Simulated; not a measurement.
# HfTa3: which structure is lowest

Which of 2 starting structures gives the lowest energy for HfTa3? Each is relaxed alike.

Computed with an electronic-structure code (DFT PBE, scalar-relativistic, plane waves, PAW, unless a step's input says otherwise).

### Step 1. The system as given

Symmetry: Pm-3m, No. 221, cubic system. Conventional cell: a = 4.082 Å, b = 4.082 Å, c = 4.082 Å, α = 90.00°, β = 90.00°, γ = 90.00°. Around Hf (site symmetry m-3m) lie 12 Ta at 2.89 Å. Ta (site symmetry 4/mmm) has 4 Hf at 2.89 Å and 8 Ta at 2.89 Å as nearest neighbours.

Coordinates:

```xyz
4
Lattice="4.0821 0.0000 0.0000 0.0000 4.0821 0.0000 0.0000 0.0000 4.0821" Properties=species:S:1:pos:R:3 pbc="T T T"
Hf    0.0000    0.0000    0.0000
Ta    0.0000    2.0411    2.0411
Ta    2.0411    0.0000    2.0411
Ta    2.0411    2.0411    0.0000
```

This is candidate A: Cu3Au (L1_2) type (Pm-3m, No. 221).

### Step 2. Quick check of gap, pressure and forces (candidate A)

File input.yaml:

```yaml
crystal:
  lattice:
    - [4.0821045724, 0.0, 0.0]
    - [0.0, 4.0821045724, 0.0]
    - [0.0, 0.0, 4.0821045724]
  atoms:
    - { symbol: Hf, position: [0.0, 0.0, 0.0] }
    - { symbol: Ta, position: [0.0, 0.5, 0.5] }
    - { symbol: Ta, position: [0.5, 0.0, 0.5] }
    - { symbol: Ta, position: [0.5, 0.5, 0.0] }
basis:
  ecutwfc: 420
kpoints:
  mp_grid: { grid: [4, 4, 4] }
hamiltonian:
  xc: pbe
scf:
  occupations: { method: gaussian, width: 0.1 }
  lower_state_search: "off"
output:
  forces: true
  stress: true
  eigenvalues: true
```

On the command line:

```sh
> dft run input.yaml --threads 1 --pin off --max-ram 2560MiB --backend cpu --events-out ev --progress --plain --runs-dir out
```

What it wrote, cut to the lines that bear on the results:

```text
[...]
SCF converged after 7 iterations
Free energy (F): -45516.112089 eV
[...]
E sigma→0 (E₀):  -45516.093983 eV
Entropy (-TS):   -0.036214 eV (-9.053 meV/atom)
Fermi energy:    21.915399 eV
[...]
--- Forces (eV/Å), atoms counted from 1 ---
  atom   1  Hf    -0.00000000     0.00000000    -0.00000000
  atom   2  Ta     0.00000000    -0.00000000     0.00000000
  atom   3  Ta     0.00000000    -0.00000000     0.00000000
  atom   4  Ta     0.00000000     0.00000000     0.00000000
[...]
--- Stress (GPa, compression-positive) ---
       29.944272      -0.000000       0.000000
        0.000000      29.944272       0.000000
        0.000000       0.000000      29.944272
  P = ⅓ Tr σ = 29.9443 GPa (299.443 kbar)
--- Band table (eV; the first three rows and the last of 10) ---
[...]
```

Run time: 1.9 s. Hardware: 1 thread of Arm Neoverse V1, shared host; peak memory 0.33 GiB.

Read-out: pressure 29.9 GPa, largest force 0.00 eV/Å, gap on this mesh none (metal). Stress or forces are large, so a loose relaxation on a coarse mesh comes first.

### Step 3. A loose first relaxation (candidate A)

Edit input.yaml of step 2 so:

```diff
@@ -23 +23,6 @@
   eigenvalues: true
+relax:
+  adjacent_minimum: "off"
+  f_tol: 0.04
+  max_steps: 70
+  cell: { stress_tol: 0.4 }
```

On the command line:

```sh
> dft run input.yaml --threads 1 --pin off --max-ram 2560MiB --backend cpu --events-out ev --progress --plain --runs-dir out
```

What it wrote:

```text
Warning: RAYON_NUM_THREADS=1 ignored (pool sized by the plan → 1); use --threads N
Engine: dft, aarch64-unknown-linux-gnu
Pseudopotentials: kind: paw
Pseudopotential: Hf, paw, valence charge 26, recommended cutoff 420 eV (normal), Hf.paw
Pseudopotential: Ta, paw, valence charge 13, recommended cutoff 420 eV (normal), Ta.paw
Functional definition: PBE
  parameter kappa = 0.804
  parameter beta = 0.06672455060314922
  exchange = pbe_x(kappa = kappa, mu = beta*pi^2/3)
  correlation = pbe_c(beta = beta)
Crystal: 4 atoms, lattice volume = 68.022 Å³
Basis set: ecut = 420 eV, 1357 PW (Γ), exchange–correlation on 60×60×60 points (8 copies of the dense FFT grid, shifted against one another)
Bands: 39, of which v1, the nominal top of the filled ones, is band 33 counted from 1 (32 counted from 0)
Symmetry: 48 space group operations
Space group: Pm-3m (ITA 221), of the structure as read, at distance tolerance 4.1e-5 Å
k-points: 10 of 64
Non-local potential: Hf, projectors of the file, l = 0: 3, l = 1: 2, l = 2: 2, l = 3: 3
Non-local potential: Ta, projectors of the file, l = 0: 3, l = 1: 2, l = 2: 2, l = 3: 1
PAW form: soft (Blöchl's): semilocal exchange-correlation on the pseudo side does not see the compensation charge
PAW one-centre angular grid: Hf, 590 points (default); XC on 64 Gauss nodes
PAW one-centre angular grid: Ta, 590 points (default); XC on 64 Gauss nodes
Initial density: superposition of atomic densities (neutral atoms: chi_scale 0, normalization atom), corrected by the library's trained network
Initial wavefunctions: pseudopotential atomic-orbital guess
Functional: x = pbe(κ = 0.804, μ = 0.2195149727645171), c = pbe(β = 0.06672455060314922)
SCF iter   1: F=—  HF=-45516.120225 eV  |F-HF|=—  |Δ(HF+E_count)|=         —  Δρ=6.90e-3  dr2=4.26e-2  ethr=1.77e-3  ⟨swp⟩=4.4  Hψ=1410  notcnv=0
preconditioner: auto → Kerker (q_TF=auto, 2.708 Å⁻¹)  [metal: Δε(μ)=0.049 eV  Ē_g=7.854 eV  σ=0.100 eV  W_gap=0.26  n_scr=26 (ndim 8)  ℏωp=25.9 eV  f_vac=0.000  D(μ)=6.73/eV (n_scr^D=80)]
SCF iter   2: F=—  HF=-45516.113797 eV  |F-HF|=—  |Δ(HF+E_count)|=   6.43e-3  Δρ=3.47e-3  dr2=8.85e-3  ethr=6.55e-5  ⟨swp⟩=1.2  Hψ=476  notcnv=0
SCF iter   3: F=—  HF=-45516.112189 eV  |F-HF|=—  |Δ(HF+E_count)|=   1.61e-3  Δρ=5.74e-4  dr2=1.74e-4  ethr=1.36e-5  ⟨swp⟩=2.1  Hψ=488  notcnv=0
SCF iter   4: F=—  HF=-45516.112192 eV  |F-HF|=—  |Δ(HF+E_count)|=   2.85e-6  Δρ=3.59e-4  dr2=8.14e-5  ethr=2.67e-7  ⟨swp⟩=2.2  Hψ=678  notcnv=0  defer=1
SCF iter   5: F=—  HF=-45516.112111 eV  |F-HF|=—  |Δ(HF+E_count)|=   8.09e-5  Δρ=1.20e-4  dr2=9.24e-6  ethr=1.25e-7  ⟨swp⟩=2.0  Hψ=653  notcnv=0  defer=1
SCF iter   6: F=—  HF=-45516.112090 eV  |F-HF|=—  |Δ(HF+E_count)|=   2.18e-5  Δρ=1.99e-5  dr2=2.70e-7  ethr=1.42e-8  ⟨swp⟩=2.0  Hψ=669  notcnv=0
SCF iter   7: F=-45516.112089 eV  HF=-45516.112089 eV  |F-HF|=4.50e-9  |Δ(HF+E_count)|=   1.89e-7  Δρ=3.40e-6  dr2=1.47e-8  ethr=1.54e-10  ⟨swp⟩=6.9  Hψ=1412  notcnv=0
SCF 1 converged in 7 iterations: F = -45516.112089 eV  dr2 = 1.47e-8
relax step   1: F+E_penalty+E_count = -45516.11208933 eV  Δ(F+E_penalty+E_count) = +0.000e0 eV  max|allowed force component| = 1.028e-28 eV/Å  Δτ_max = 0.0000 Å  P = +29.944 GPa  Ω = 68.022 Å³  (7 SCF iters, dr2 threshold 1.00e-7 eV, accepted)
Crystal: 4 atoms, lattice volume = 78.464 Å³
Basis set: ecut = 420 eV, 1551 PW (Γ), exchange–correlation on 60×60×60 points (8 copies of the dense FFT grid, shifted against one another)
Initial density: handed on by an earlier stage of this run
Initial wavefunctions: those handed on with the density
iter 1 solved again at ethr=3.09e-5 eV; its pass at ethr=3.10e-3 eV (dr2=2.01e-2 eV) is discarded
SCF iter   1: F=—  HF=-45517.045309 eV  |F-HF|=—  |Δ(HF+E_count)|=         —  Δρ=5.93e-3  dr2=1.98e-2  ethr=3.09e-5  ⟨swp⟩=1.9  Hψ=2444  notcnv=0
preconditioner: auto → Resta (q_TF=auto, 2.644 Å⁻¹)  ε∞=10.7  [insulator: Δε(μ)=0.200 eV  Ē_g=7.714 eV  σ=0.100 eV  W_gap=0.76  n_scr=26 (ndim 8)  ℏωp=24.1 eV  f_vac=0.000  D(μ)=5.44/eV (n_scr^D=56)  ε∞_Penn≈10.7]
SCF iter   2: F=—  HF=-45517.043893 eV  |F-HF|=—  |Δ(HF+E_count)|=   1.42e-3  Δρ=3.36e-3  dr2=7.46e-3  ethr=3.05e-5  ⟨swp⟩=2.2  Hψ=471  notcnv=0
SCF iter   3: F=—  HF=-45517.043046 eV  |F-HF|=—  |Δ(HF+E_count)|=   8.47e-4  Δρ=4.77e-4  dr2=1.24e-4  ethr=1.15e-5  ⟨swp⟩=2.5  Hψ=671  notcnv=0
SCF iter   4: F=—  HF=-45517.042656 eV  |F-HF|=—  |Δ(HF+E_count)|=   3.90e-4  Δρ=3.24e-4  dr2=4.66e-5  ethr=1.90e-7  ⟨swp⟩=3.0  Hψ=756  notcnv=0
SCF iter   5: F=—  HF=-45517.042778 eV  |F-HF|=—  |Δ(HF+E_count)|=   1.22e-4  Δρ=7.16e-5  dr2=3.94e-6  ethr=7.16e-8  ⟨swp⟩=2.0  Hψ=691  notcnv=0
SCF iter   6: F=—  HF=-45517.042778 eV  |F-HF|=—  |Δ(HF+E_count)|=   3.15e-8  Δρ=3.03e-5  dr2=5.99e-7  ethr=6.07e-9  ⟨swp⟩=2.1  Hψ=688  notcnv=0
SCF iter   7: F=-45517.042778 eV  HF=-45517.042778 eV  |F-HF|=7.96e-9  |Δ(HF+E_count)|=   2.12e-7  Δρ=3.37e-6  dr2=9.77e-9  ethr=6.15e-10  ⟨swp⟩=6.6  Hψ=1743  notcnv=0
SCF 2 converged in 7 iterations: F = -45517.042778 eV  dr2 = 9.77e-9
relax step   2: F+E_penalty+E_count = -45517.04277766 eV  Δ(F+E_penalty+E_count) = -9.307e-1 eV  max|allowed force component| = 3.550e-30 eV/Å  Δτ_max = 0.0000 Å  P = +1.149 GPa  Ω = 78.464 Å³  energy of the carried Pulay correction = -4.237e-3 eV  (7 SCF iters, dr2 threshold 4.00e-7 eV, accepted)
Crystal: 4 atoms, lattice volume = 78.947 Å³
iter 1 solved again at ethr=4.71e-8 eV; its pass at ethr=3.10e-3 eV (dr2=3.06e-5 eV) is discarded
SCF iter   1: F=—  HF=-45517.044403 eV  |F-HF|=—  |Δ(HF+E_count)|=         —  Δρ=2.03e-4  dr2=1.58e-5  ethr=4.71e-8  ⟨swp⟩=3.2  Hψ=2200  notcnv=0
preconditioner: auto → Resta (q_TF=auto, 2.641 Å⁻¹)  ε∞=10.8  [insulator: Δε(μ)=0.183 eV  Ē_g=7.669 eV  σ=0.100 eV  W_gap=0.73  n_scr=26 (ndim 8)  ℏωp=24.0 eV  f_vac=0.000  D(μ)=5.59/eV (n_scr^D=56)  ε∞_Penn≈10.8]
SCF iter   2: F=—  HF=-45517.044536 eV  |F-HF|=—  |Δ(HF+E_count)|=   1.33e-4  Δρ=1.14e-4  dr2=5.74e-6  ethr=2.43e-8  ⟨swp⟩=2.5  Hψ=527  notcnv=0
SCF iter   3: F=—  HF=-45517.044537 eV  |F-HF|=—  |Δ(HF+E_count)|=   7.39e-7  Δρ=1.73e-5  dr2=1.15e-7  ethr=8.83e-9  ⟨swp⟩=2.0  Hψ=682  notcnv=0
iter 4 did not close the SCF: its close was put off for the readings that it lacked (scf_convergence_deferred on its scf_iter line)
SCF iter   4: F=-45517.044537 eV  HF=-45517.044537 eV  |F-HF|=3.46e-8  |Δ(HF+E_count)|=   3.68e-7  Δρ=1.01e-5  dr2=6.28e-8  ethr=1.77e-10  ⟨swp⟩=3.0  Hψ=812  notcnv=0
iter 5 did not close the SCF: its close was put off for the readings that it lacked (scf_convergence_deferred on its scf_iter line)
SCF iter   5: F=-45517.044537 eV  HF=-45517.044537 eV  |F-HF|=6.98e-10  |Δ(HF+E_count)|=   2.06e-9  Δρ=2.45e-6  dr2=3.02e-9  ethr=9.67e-11  ⟨swp⟩=2.0  Hψ=679  notcnv=0
SCF iter   6: F=-45517.044537 eV  HF=-45517.044537 eV  |F-HF|=1.38e-10  |Δ(HF+E_count)|=   1.30e-9  Δρ=6.58e-7  dr2=2.72e-10  ethr=4.65e-12  ⟨swp⟩=2.0  Hψ=1256  notcnv=0
SCF 3 converged in 6 iterations: F = -45517.044537 eV  dr2 = 2.72e-10
relax step   3: F+E_penalty+E_count = -45517.04453670 eV  Δ(F+E_penalty+E_count) = -1.759e-3 eV  max|allowed force component| = 5.128e-30 eV/Å  Δτ_max = 0.0000 Å  P = +0.141 GPa  Ω = 78.947 Å³  energy of the carried Pulay correction = -4.418e-3 eV  (6 SCF iters, dr2 threshold 4.00e-7 eV, accepted)
Initial wavefunctions: pseudopotential atomic-orbital guess (no wavefunctions were taken with the density)
iter 1 solved again at ethr=3.75e-8 eV; its pass at ethr=3.10e-3 eV (dr2=2.44e-5 eV) is discarded
SCF iter   1: F=—  HF=-45517.050701 eV  |F-HF|=—  |Δ(HF+E_count)|=         —  Δρ=6.33e-4  dr2=1.69e-5  ethr=3.75e-8  ⟨swp⟩=3.3  Hψ=2372  notcnv=0
preconditioner: auto → Resta (q_TF=auto, 2.641 Å⁻¹)  ε∞=10.8  [insulator: Δε(μ)=0.183 eV  Ē_g=7.668 eV  σ=0.100 eV  W_gap=0.73  n_scr=26 (ndim 8)  ℏωp=24.0 eV  f_vac=0.000  D(μ)=5.59/eV (n_scr^D=56)  ε∞_Penn≈10.8]
SCF iter   2: F=—  HF=-45517.051145 eV  |F-HF|=—  |Δ(HF+E_count)|=   4.44e-4  Δρ=3.25e-4  dr2=5.21e-6  ethr=2.59e-8  ⟨swp⟩=2.0  Hψ=590  notcnv=0
SCF iter   3: F=—  HF=-45517.051225 eV  |F-HF|=—  |Δ(HF+E_count)|=   7.99e-5  Δρ=1.32e-4  dr2=7.93e-7  ethr=8.01e-9  ⟨swp⟩=2.2  Hψ=580  notcnv=0
SCF iter   4: F=—  HF=-45517.051242 eV  |F-HF|=—  |Δ(HF+E_count)|=   1.73e-5  Δρ=5.87e-6  dr2=1.31e-8  ethr=1.22e-9  ⟨swp⟩=2.2  Hψ=675  notcnv=0
iter 5 did not close the SCF: its close was put off for the readings that it lacked (scf_convergence_deferred on its scf_iter line)
SCF iter   5: F=-45517.051242 eV  HF=-45517.051242 eV  |F-HF|=8.00e-11  |Δ(HF+E_count)|=   1.01e-8  Δρ=9.21e-7  dr2=3.72e-10  ethr=2.02e-11  ⟨swp⟩=2.0  Hψ=675  notcnv=0
SCF iter   6: F=-45517.051242 eV  HF=-45517.051242 eV  |F-HF|=7.28e-12  |Δ(HF+E_count)|=  5.09e-11  Δρ=1.31e-7  dr2=7.64e-12  ethr=1.00e-12  ⟨swp⟩=2.2  Hψ=1430  notcnv=0
SCF 4 converged in 6 iterations: F = -45517.051242 eV  dr2 = 7.64e-12
relax step   4: F+E_penalty+E_count = -45517.05124237 eV  Δ(F+E_penalty+E_count) = -6.706e-3 eV  max|allowed force component| = 3.977e-30 eV/Å  Δτ_max = 0.0000 Å  P = +0.200 GPa  Ω = 78.947 Å³  stress off target by 2.00e-1 GPa  SCF on the basis re-selected at this cell (its energy is not comparable with the rows above)  (6 SCF iters)
basis re-selected at this cell: Δ(F+E_penalty+E_count) = -6.706e-3 eV, ΔP = +0.059 GPa vs the last step (what re-selecting the basis moved, of the pressure what is left beyond the Pulay correction that the steps carried, after the strain that the cell walked since its last selection, with what the two solves' SCF thresholds leave and, on support functions, any second-order correction that the steps lacked; it is no measure of the basis error at this ecutwfc). This SCF's stress stands 2.00e-1 GPa from its target on what of the cell is left free (relax.cell.stress_tol is 4.00e-1 GPa) and its largest allowed force component is 3.98e-30 eV/Å (relax.f_tol is 4.00e-2 eV/Å): within both
SCF converged after 6 iterations
Free energy (F): -45517.051242 eV
Harris-Foulkes:  -45517.051242 eV  (|F-HF|=7.28e-12)
Internal energy: -45517.023282 eV  (E = F + TS)
E sigma→0 (E₀):  -45517.037262 eV
Entropy (-TS):   -0.027961 eV (-6.990 meV/atom)
Fermi energy:    18.575602 eV
--- Per-component energies (eV) ---
  E_band       = -322.340107
  E_kinetic    = 1517.619827
  E_local      = -7463.453495  (includes V_loc(G=0)·N_el)
  E_nonlocal   = -1201.853965
  E_hartree    = 3308.972810
  E_xc         = -953.926140
  E_vxc        = -876.204638  (∫ρ·V_xc dr)
  E_paw        = -32116.989032  (= ΣΔE_a)
  E_vpaw       = 1083.605927  (= ΣTr[D̂ρ^β])
  E_aug_tail   = 0.000455  (compensation charges beyond the density's cutoff)
  E_ewald      = -8607.393742
  E_smearing   = -0.027961  (= −TS)
  E_closure    = -0.000000  (closes the sum)
  Σ components = -45517.051242   (vs F -45517.051242, Δ=0.00e0)
--- Forces (eV/Å), atoms counted from 1 ---
  atom   1  Hf     0.00000000     0.00000000     0.00000000
  atom   2  Ta     0.00000000     0.00000000    -0.00000000
  atom   3  Ta     0.00000000     0.00000000     0.00000000
  atom   4  Ta    -0.00000000     0.00000000    -0.00000000
  max |Σ_I F_I| component: 1.14e-29 eV/Å
--- Stress (GPa, compression-positive) ---
        0.199911       0.000000      -0.000000
        0.000000       0.199911      -0.000000
       -0.000000      -0.000000       0.199911
  P = ⅓ Tr σ = 0.1999 GPa (1.999 kbar)
--- Band table (eV; the first three rows and the last of 10) ---
  k-point 0: bands = ["-49.1110", "-49.0402", "-49.0402", "-42.9589", "-15.8896", "-15.8896", "-15.8896", "-15.5202", "-15.5202", "-15.5202", "-15.3020", "-15.3020", "-15.3020", "-11.6326", "-11.6326", "-11.6326", "7.0834", "7.0834", "7.0834", "7.0844", "7.0844", "7.0844", "7.0938", "10.6717", "14.4506", "14.4506", "14.4606", "15.5068", "15.5068", "15.5068", "19.1831", "19.1831", "19.1831", "21.2818", "21.2818", "21.2818", "22.0359", "22.0359", "23.9192"]
  k-point 1: bands = ["-49.1019", "-49.0492", "-49.0402", "-42.9591", "-15.8390", "-15.8390", "-15.8075", "-15.5398", "-15.5398", "-15.5261", "-15.3892", "-15.3314", "-15.3314", "-11.6616", "-11.6426", "-11.6426", "7.0800", "7.0815", "7.0833", "7.0833", "7.0835", "7.0835", "7.0927", "11.4497", "14.5186", "15.0805", "15.1048", "15.8943", "16.0419", "16.0419", "18.4179", "19.5477", "19.5477", "19.7039", "19.8222", "19.8222", "21.0589", "22.1243", "22.4314"]
  k-point 2: bands = ["-49.0872", "-49.0638", "-49.0401", "-42.9592", "-15.7667", "-15.7667", "-15.6333", "-15.5842", "-15.5842", "-15.5685", "-15.5320", "-15.3575", "-15.3575", "-11.6904", "-11.6526", "-11.6526", "7.0767", "7.0787", "7.0825", "7.0825", "7.0832", "7.0832", "7.0915", "13.2984", "13.3999", "15.9679", "16.0880", "16.8285", "17.1529", "17.4676", "17.4676", "17.6268", "17.6268", "19.1871", "19.5035", "20.3332", "20.8056", "20.8056", "21.0611"]
  k-point 9: bands = ["-49.0635", "-49.0635", "-49.0635", "-42.9588", "-16.0556", "-15.8628", "-15.8628", "-15.8628", "-15.3232", "-15.3232", "-15.3232", "-15.3087", "-15.3087", "-11.6318", "-11.6318", "-11.6318", "7.0805", "7.0805", "7.0805", "7.0857", "7.0857", "7.0857", "7.0928", "14.1473", "14.1473", "14.1473", "14.3011", "18.7223", "18.7223", "18.7223", "18.9941", "18.9941", "18.9941", "19.0278", "19.2005", "19.2005", "19.2005", "19.2662", "19.2662"]
--- Relaxed structure (3 steps of the walk, 3 accepted, 1 SCFs on fresh bases) ---
  F+E_penalty+E_count = -45517.05124237 eV   max|allowed force component| = 3.977e-30 eV/Å   (the final SCF, on the basis selected at the relaxed cell)
  cell:  # Å, volume = 78.9469 Å³
    - [4.289878750431522, 1.0432120532097526e-33, -2.0543252740130515e-33]
    - [1.0432120532097526e-33, 4.289878750431522, 0.0]
    - [-1.925929944387236e-33, 0.0, 4.289878750431522]
  atoms:
    - { symbol: Hf, position: [4.049601962941611e-34, -2.752156673843564e-35, -5.504313347687613e-35] }
    - { symbol: Ta, position: [-1.965826195602571e-35, 0.5, 0.5] }
    - { symbol: Ta, position: [0.5, 5.111148108566971e-35, 0.5] }
    - { symbol: Ta, position: [0.5, 0.5, 3.9316523912054843e-35] }
```

It took 8.7 s on 1 thread of Arm Neoverse V1, shared host; peak memory 0.35 GiB.

Relaxation path:

| step | E - E(step 1) (eV/cell) | largest force component (eV/Å) | pressure (GPa) | volume (Å³) |
| --- | --- | --- | --- | --- |
| 1 | 0.0000 | 0.0000 | 29.94 | 68.02 |
| 2 | -0.9307 | 0.0000 | 1.15 | 78.46 |
| 3 | -0.9324 | 0.0000 | 0.14 | 78.95 |
| 4 | -0.9392 | 0.0000 | 0.20 | 78.95 |

Step 1 is the start. Step 4 repeats the geometry before it on a plane-wave basis chosen anew for that cell, so its energy need not be comparable with the rows above.

|  | before | after | change |
| --- | --- | --- | --- |
| a (Å) | 4.082 | 4.290 | +5.1 % |
| b (Å) | 4.082 | 4.290 | +5.1 % |
| c (Å) | 4.082 | 4.290 | +5.1 % |
| volume (Å³/atom) | 17.01 | 19.74 | +16.1 % |
| shortest distance (Å) | 2.886 | 3.033 | +5.1 % |
| space group (0.01 Å) | Pm-3m | Pm-3m | same |

The run keeps the 48 symmetry operations of the start, so it could not have lowered the symmetry.

(Continued in part 2 of 4.)
